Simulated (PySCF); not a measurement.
# SrI: changing the method

What do other methods print for SrI?

Method: each script names its method and basis; program: PySCF 2.14.0.

5 further runs of the same task are left out: 2 for a known fault of the program, 3 that didn't finish.

## Step 1: Where the work starts

SrI: 2 atoms, charge 0, spin multiplicity 2.

Bond lengths: Sr1–I2 2.949 Å.

## Step 2: The run that the others are compared with

input.py reads:

```python
from pyscf import gto, scf

mol = gto.M(
    atom='Sr 0 0 0; I 0 0 2.949',
    basis='sbkjc',
    ecp={'Sr': 'sbkjc', 'I': 'sbkjc'},
    charge=0,
    spin=1,
    verbose=3,
)
mf = scf.UHF(mol)
mf.kernel()
mf.stability(internal=True, external=True)
mf.dip_moment()
print('orbital energies (hartree):', [e[max(0, n-3):n+3].round(4) for e, n in zip(mf.mo_energy, mol.nelec)])
```

Run with:

```sh
> OMP_NUM_THREADS=1 python input.py
```

The log of the run:

```text
WARN: HOMO -0.114677677124259 >= LUMO -0.114677677124259

converged SCF energy = -11.8398160017247  <S^2> = 0.7504837  2S+1 = 2.0004836
<class 'pyscf.scf.uhf.UHF'> wavefunction is stable in the internal stability analysis
<class 'pyscf.scf.uhf.UHF'> wavefunction is stable in the real -> complex stability analysis
<class 'pyscf.scf.uhf.UHF'> wavefunction is stable in the UHF/UKS -> GHF/GKS stability analysis
Dipole moment(X, Y, Z, Debye): -0.00000,  0.00000, -7.74663
orbital energies (hartree): [array([-0.3263, -0.3263, -0.219 , -0.0038, -0.0038,  0.0287]), array([-0.3449, -0.3258, -0.3258, -0.0256,  0.0191,  0.0191])]
```

Wall time 0.65 s (1 thread of Intel Xeon 6975P-C, shared host); peak memory 0.11 GiB.

Base result: E(SCF) = -11.839816 Eh, ⟨S²⟩ = 0.750, μ = 7.75 D, internal stable; real -> complex stable; UHF/UKS -> GHF/GKS stable.

The bond length is a typed value, not an optimised one.

## Step 3: MP2

Run 1 changes step after the SCF: stability → mp2.

Edit input.py of step 2 so:

```diff
@@ -1,2 +1,2 @@
-from pyscf import gto, scf
+from pyscf import gto, scf, mp
 
@@ -12,3 +12,3 @@
 mf.kernel()
-mf.stability(internal=True, external=True)
+mp.MP2(mf).kernel()
 mf.dip_moment()
```

Run with:

```sh
> OMP_NUM_THREADS=1 python input.py
```

The log of the run:

```text
WARN: HOMO -0.114677677124259 >= LUMO -0.114677677124259

converged SCF energy = -11.8398160017247  <S^2> = 0.7504837  2S+1 = 2.0004836
E(UMP2) = -11.855539459387  E_corr = -0.0157234576622479
E(SCS-UMP2) = -11.855616807665  E_corr = -0.0158008059402433
Dipole moment(X, Y, Z, Debye): -0.00000,  0.00000, -7.74663
orbital energies (hartree): [array([-0.3263, -0.3263, -0.219 , -0.0038, -0.0038,  0.0287]), array([-0.3449, -0.3258, -0.3258, -0.0256,  0.0191,  0.0191])]
```

Wall time 0.53 s (1 thread of Intel Xeon 6975P-C, shared host).

Result: E(SCF) = -11.839816 Eh (no change), E(MP2) − E(SCF) = -0.01572 Eh, ⟨S²⟩ = 0.750, μ = 7.75 D (of the SCF density).

## Step 4: Pbesol (UKS)

Run 2 changes functional: none (Hartree–Fock) → pbesol; SCF type: UHF → UKS; step after the SCF: stability → analyze.

Edit input.py of step 2 so:

```diff
@@ -1,2 +1,2 @@
-from pyscf import gto, scf
+from pyscf import gto, dft
 
@@ -10,5 +10,5 @@
 )
-mf = scf.UHF(mol)
+mf = dft.UKS(mol, xc='pbesol')
 mf.kernel()
-mf.stability(internal=True, external=True)
+mf.mulliken_pop()
 mf.dip_moment()
```

Run with:

```sh
> OMP_NUM_THREADS=1 python input.py
```

The log of the run:

```text
converged SCF energy = -12.0552753763912  <S^2> = 0.75048086  2S+1 = 2.0004808
 ** Mulliken pop       alpha | beta **
pop of  0 Sr 5s        0.73874 | 0.15915
pop of  0 Sr 6s        0.23900 | -0.03561
pop of  0 Sr 5px       0.02479 | 0.02020
pop of  0 Sr 5py       0.02479 | 0.02020
pop of  0 Sr 5pz       0.08786 | 0.01648
pop of  0 Sr 6px       0.00191 | 0.00039
pop of  0 Sr 6py       0.00191 | 0.00039
pop of  0 Sr 6pz       0.02161 | -0.00313
pop of  1 I 5s        0.85522 | 0.85480
pop of  1 I 6s        0.13145 | 0.14650
pop of  1 I 5px       0.67106 | 0.67282
pop of  1 I 5py       0.67106 | 0.67282
pop of  1 I 5pz       0.70957 | 0.64537
pop of  1 I 6px       0.30224 | 0.30659
pop of  1 I 6py       0.30224 | 0.30659
pop of  1 I 6pz       0.21655 | 0.21644
In total             5.00000 | 4.00000
 ** Mulliken atomic charges   ( Nelec_alpha | Nelec_beta ) **
charge of  0Sr =      0.68131  (     1.14061      0.17807 )
charge of  1I =     -0.68131  (     3.85939      3.82193 )
Dipole moment(X, Y, Z, Debye): -0.00000,  0.00000, -7.45912
orbital energies (hartree): [array([-0.2044, -0.2044, -0.1516, -0.0587, -0.0587, -0.0344]), array([-0.2273, -0.2034, -0.2034, -0.1141, -0.0328, -0.0328])]
```

Run time: 0.77 s. Hardware: 1 thread of Intel Xeon 6975P-C, shared host; peak memory 0.15 GiB.

This run: E(SCF) = -12.055275 Eh, ⟨S²⟩ = 0.750, μ = 7.46 D.

## Step 5: SCF alone

Run 3 changes step after the SCF: stability → none.

Edit input.py of step 2 so:

```diff
@@ -12,3 +12,2 @@
 mf.kernel()
-mf.stability(internal=True, external=True)
 mf.dip_moment()
```

Run with:

```sh
> OMP_NUM_THREADS=1 python input.py
```

The log of the run:

```text
WARN: HOMO -0.114677677124259 >= LUMO -0.114677677124259

converged SCF energy = -11.8398160017247  <S^2> = 0.7504837  2S+1 = 2.0004836
Dipole moment(X, Y, Z, Debye): -0.00000,  0.00000, -7.74663
orbital energies (hartree): [array([-0.3263, -0.3263, -0.219 , -0.0038, -0.0038,  0.0287]), array([-0.3449, -0.3258, -0.3258, -0.0256,  0.0191,  0.0191])]
```

Wall time 0.5 s (1 thread of Intel Xeon 6975P-C, shared host).

Outcome: E(SCF) = -11.839816 Eh (no change), ⟨S²⟩ = 0.750, μ = 7.75 D.

## Step 6: Polarisability

Run 4 changes step after the SCF: stability → polarizability.

Edit input.py of step 2 so:

```diff
@@ -1,2 +1,3 @@
 from pyscf import gto, scf
+from pyscf.prop.polarizability import uhf as pol
 
@@ -12,3 +13,4 @@
 mf.kernel()
-mf.stability(internal=True, external=True)
+print('polarizability (a.u.)')
+print(pol.Polarizability(mf).polarizability().round(4))
 mf.dip_moment()
```

Run with:

```sh
> OMP_NUM_THREADS=1 python input.py
```

The log of the run:

```text
WARN: HOMO -0.114677677124259 >= LUMO -0.114677677124259

converged SCF energy = -11.8398160017247  <S^2> = 0.7504837  2S+1 = 2.0004836
polarizability (a.u.)
[[161.1736  -0.       0.    ]
 [ -0.     161.1736  -0.    ]
 [  0.      -0.     113.8552]]
Dipole moment(X, Y, Z, Debye): -0.00000,  0.00000, -7.74663
orbital energies (hartree): [array([-0.3263, -0.3263, -0.219 , -0.0038, -0.0038,  0.0287]), array([-0.3449, -0.3258, -0.3258, -0.0256,  0.0191,  0.0191])]
```

Run time: 0.63 s. Hardware: 1 thread of Intel Xeon 6975P-C, shared host.

This run: E(SCF) = -11.839816 Eh (no change), ⟨S²⟩ = 0.750, μ = 7.75 D, α(xx, yy, zz) = 161.2, 161.2, 113.9 bohr³.

## Step 7: Side by side

```
           run  E(SCF) (hartree)  from base (eV)  SCF dipole (D)              after the SCF
          base        -11.839816               0            7.75                     stable
           MP2        -11.839816          0.0000            7.75  MP2 correlation -0.428 eV
  pbesol (UKS)        -12.055275  not comparable            7.46                        n/a
     SCF alone        -11.839816          0.0000            7.75                        n/a
polarisability        -11.839816          0.0000            7.75         mean α 145.4 bohr³
```

Wall time on 1 thread of Intel Xeon 6975P-C, shared host, start-up included: base 0.65 s; MP2 0.53 s; pbesol (UKS) 0.77 s; SCF alone 0.5 s; polarisability 0.63 s.

In words: Total energies of different functionals can't be compared with each other; differences within one functional can.
